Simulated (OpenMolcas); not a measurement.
# F, step by step

We compute a series of 9 runs (ROHF/def2-SVP, CASSCF(7,4)/def2-SVP, CASPT2(7,4)/def2-SVP, CASPT2[IPEA 0](7,4)/def2-SVP, SC-NEVPT2(7,4)/def2-SVP, PC-NEVPT2(7,4)/def2-SVP, MC-PDFT[tPBE](7,4)/def2-SVP, MC-PDFT[ftPBE](7,4)/def2-SVP, and more) of F. 

The results are computed with OpenMolcas 26.06.

### 1 A single-point energy at ROHF/def2-SVP (run 1)

File coord.xyz:

```xyz
1

F      0.000000     0.000000     0.000000
```

File step1.inp:

```
* F Hartree-Fock
>>> EXPORT MOLCAS_PRINT=2

&gateway
  baslib=$CurrDir
  coord=coord.xyz
  basis=def2-SVP
  group=NoSym

&seward

&scf
  uhf
  spin=2
  prorbitals=1 1

&rasscf
  fileorb=$Project.UnaOrb
  spin=2
  nactel=1 0 0
  inactive=4
  ras2=1
  outorbitals=Canonical
  orblisting=NoCore
```

The basis set def2-SVP is read from a file made from the Basis Set Exchange's data (not shown).

Started as:

```
$ export MOLCAS_MEM=1860
$ pymolcas step1.inp > step1.log
```

Standard output:

```text
--- Start Module: gateway ---
[...]
--- Stop Module: gateway /rc=_RC_ALL_IS_WELL_ ---
[...]
      Basis functions           14
[...]
--- Start Module: scf ---
[...]
       Convergence after   9 Iterations
[...]
::    Total SCF energy                                -99.2840512006
[...]
      Total spin, S                                     0.5012059072
[...]
--- Stop Module: scf /rc=_RC_ALL_IS_WELL_ ---
--- Start Module: rasscf ---
[...]
      Number of active orbitals                  1
[...]
      Spin quantum number                      0.5
[...]
      Active orbitals                            1
[...]
      Number of CSFs                             1
[...]
      Number of root(s) required                 1
[...]
      Convergence after  5 iterations
[...]
      printout of CI-coefficients larger than  0.05 for root  1
      energy=     -99.280473
      conf/sym  1     Coeff  Weight
             1  u   1.00000 1.00000
      Natural orbitals and occupation numbers for root  1
      sym 1:   1.000000
      ************************************************************************************************************************
      *                                                    Final results                                                     *
[...]
::    RASSCF root number  1 Total energy:    -99.28047308
[...]
      Total electronic charge=    9.000000
      Total            charge=   -0.000000
[...]
      Dipole Moment (debye):
      Origin of the operator (angstrom)=    0.0000    0.0000    0.0000
                   X=  2.6250E-17               Y=  3.7852E-16               Z= -1.5499E-16           Total=  4.0987E-16
      Quadrupole Moment (debye*angstrom):
[...]
--- Stop Module: rasscf /rc=_RC_ALL_IS_WELL_ ---
[...]
```

It took 3.9 s on 1 thread of AMD EPYC 7R43 (Zen 3), shared host; peak memory 0.37 GiB.

### 2 The F atom: the energy at CASSCF(7,4)/def2-SVP (run 2)

coord.xyz is that of step 1.

File step2.inp:

```
* F CASSCF

&GATEWAY
  BasLib
  $CurrDir
  Coord
  coord.xyz
  Basis
  def2-SVP
  Group
  NoSym

&SEWARD

&RASSCF
  FileOrb
  $CurrDir/step1.RasOrb
  Spin
  2
  Nactel
  7 0 0
  Inactive
  1
  Ras2
  4
  OrbListing
  NoCore
```

The basis set def2-SVP is read from a file made from the Basis Set Exchange's data (not shown).

Started as:

```
$ export MOLCAS_MEM=1860
$ pymolcas step2.inp > step2.log
```

Standard output:

```text
--- Start Module: gateway ---
[...]
--- Stop Module: gateway /rc=_RC_ALL_IS_WELL_ ---
--- Start Module: seward ---
[...]
      Basis functions           14
--- Stop Module: seward /rc=_RC_ALL_IS_WELL_ ---
[...]
--- Start Module: rasscf ---
[...]
      Number of active orbitals                  4
[...]
      Spin quantum number                      0.5
[...]
      Active orbitals                            4
[...]
      Number of CSFs                             4
[...]
      Number of root(s) required                 1
[...]
      Convergence after  4 iterations
[...]
      printout of CI-coefficients larger than  0.05 for root  1
      energy=     -99.280473
      conf/sym  1111     Coeff  Weight
             1  222u   1.00000 1.00000
      Natural orbitals and occupation numbers for root  1
      sym 1:   2.000000   2.000000   2.000000   1.000000
      ************************************************************************************************************************
      *                                                    Final results                                                     *
[...]
::    RASSCF root number  1 Total energy:    -99.28047308
[...]
      Total electronic charge=    9.000000
      Total            charge=   -0.000000
[...]
      Dipole Moment (debye):
      Origin of the operator (angstrom)=    0.0000    0.0000    0.0000
                   X=  2.6250E-17               Y=  3.7852E-16               Z= -1.5499E-16           Total=  4.0987E-16
      Quadrupole Moment (debye*angstrom):
[...]
--- Stop Module: rasscf /rc=_RC_ALL_IS_WELL_ ---
[...]
```

Wall time 2.8 s (1 thread of AMD EPYC 7R43 (Zen 3), shared host); peak memory 0.37 GiB.

Runs 3 to 7 aren't shown in full; the table further down has their settings and results.

### 3 The F atom: the energy at MC-PDFT[ftPBE](7,4)/def2-SVP (run 8)

coord.xyz is that of step 2.

File step8.inp:

```
>>> EXPORT MOLCAS_PRINT=2
&GATEWAY
BASLIB = $CurrDir
COORD = coord.xyz
BASIS = def2-SVP
GROUP = NoSym
&SEWARD
&RASSCF
FILEORB = $CurrDir/step2.RasOrb
SPIN = 2
NACTEL = 7 0 0
INACTIVE = 1
RAS2 = 4
ORBLISTING = NoCore
&MCPDFT
KSDFT = FT:PBE
```

The basis set def2-SVP is read from a file made from the Basis Set Exchange's data (not shown).

Run the same way, it converges to -99.56119 Eh (log not shown).

### 4 The F atom: the energy at MRCI(7,4)/def2-SVP (run 9)

coord.xyz is that of step 3.

File step9.inp:

```
>>> EXPORT MOLCAS_PRINT=2

&GATEWAY
 BASLIB = $CurrDir
 COORD = coord.xyz
 BASIS = def2-SVP
 GROUP = NoSym

&SEWARD

&RASSCF
 FILEORB = $CurrDir/step2.RasOrb
 SPIN = 2
 NACTEL = 7 0 0
 INACTIVE = 1
 RAS2 = 4
 ORBLISTING = NoCore

&MOTRA
 LUMORB
 FROZEN = 1

&GUGA
 ELECTRONS = 7
 SPIN = 2
 INACTIVE = 0
 ACTIVE = 4
 CIALL = 1

&MRCI
 SDCI
```

The basis set def2-SVP is read from a file made from the Basis Set Exchange's data (not shown).

Started as:

```
$ export MOLCAS_MEM=1860
$ pymolcas step9.inp > step9.log
```

Standard output:

```text
--- Start Module: gateway ---
[...]
--- Stop Module: gateway /rc=_RC_ALL_IS_WELL_ ---
[...]
      Basis functions           14
[...]
      Number of active orbitals                  4
[...]
      Spin quantum number                      0.5
[...]
      Active orbitals                            4
[...]
      Number of CSFs                             4
[...]
      Number of root(s) required                 1
[...]
      Convergence after  4 iterations
[...]
      printout of CI-coefficients larger than  0.05 for root  1
      energy=     -99.280473
      conf/sym  1111     Coeff  Weight
             1  222u   1.00000 1.00000
      Natural orbitals and occupation numbers for root  1
      sym 1:   2.000000   2.000000   2.000000   1.000000
      ************************************************************************************************************************
      *                                                    Final results                                                     *
[...]
::    RASSCF root number  1 Total energy:    -99.28047308
[...]
      Dipole Moment (debye):
      Origin of the operator (angstrom)=    0.0000    0.0000    0.0000
                   X=  2.6250E-17               Y=  3.7852E-16               Z= -1.5499E-16           Total=  4.0987E-16
      Quadrupole Moment (debye*angstrom):
[...]
--- Start Module: guga ---
[...]
--- Stop Module: guga /rc=_RC_ALL_IS_WELL_ ---
[...]
       (But an ACPF correction will be computed)
       USE THE DEFAULT ACPF G-VALUE GFAC=  0.28571428571428570
[...]
                      CI ENERGY:   -99.43073139
[...]
                ACPF CORRECTION:    -0.00318410
[...]
      Total electronic charge=    9.000000
      Total            charge=    0.000000
[...]
     ACPF CORRECTION:     -0.00318410
[...]
  CI State   1     Total energy:    -99.43073139     QDav:     -0.00449586     QACPF:     -0.00318410
[...]
```

It took 3.3 s on 1 thread of AMD EPYC 7R43 (Zen 3), shared host; peak memory 0.37 GiB.

### 5 All runs side by side

```tsv
run	level	active rule	inactive	energy (Eh)	dipole moment (D) of the reference	wall time
1	ROHF/def2-SVP	–	–	-99.280473	0.00	3.9 s
2	CASSCF(7,4)/def2-SVP	full valence	1	-99.280473	0.00	2.8 s
3	CASPT2(7,4)/def2-SVP	full valence	1	-99.424959	0.00	2.9 s
4	CASPT2[IPEA 0](7,4)/def2-SVP	full valence	1	-99.426855	0.00	2.8 s
5	SC-NEVPT2(7,4)/def2-SVP	full valence	1	-99.406070	0.00	2.9 s
6	PC-NEVPT2(7,4)/def2-SVP	full valence	1	-99.406346	0.00	2.9 s
7	MC-PDFT[tPBE](7,4)/def2-SVP	full valence	1	-99.530356	0.00	3.3 s
8	MC-PDFT[ftPBE](7,4)/def2-SVP	full valence	1	-99.561189	0.00	3.3 s
9	MRCI(7,4)/def2-SVP	full valence	1	-99.430731	0.00	3.3 s
```

### 6 Results

| quantity | value |
| --- | --- |
| F atom, run 9: total energy | -99.43073 Eh |
| F atom, run 9: dipole moment (CASSCF density) | 0.00 D |

**Reading.** Below the ROHF energy at the same shape and in the same basis (def2-SVP): CASSCF(7,4) +0.0 mEh; CASPT2(7,4) -144.5 mEh; CASPT2[IPEA 0](7,4) -146.4 mEh; SC-NEVPT2(7,4) -125.6 mEh; PC-NEVPT2(7,4) -125.9 mEh; MRCI(7,4) -150.3 mEh. Active-space methods hold only the correlation inside their space unless a perturbation or CI step follows. All runs together took 28 s, the longest 3.9 s.
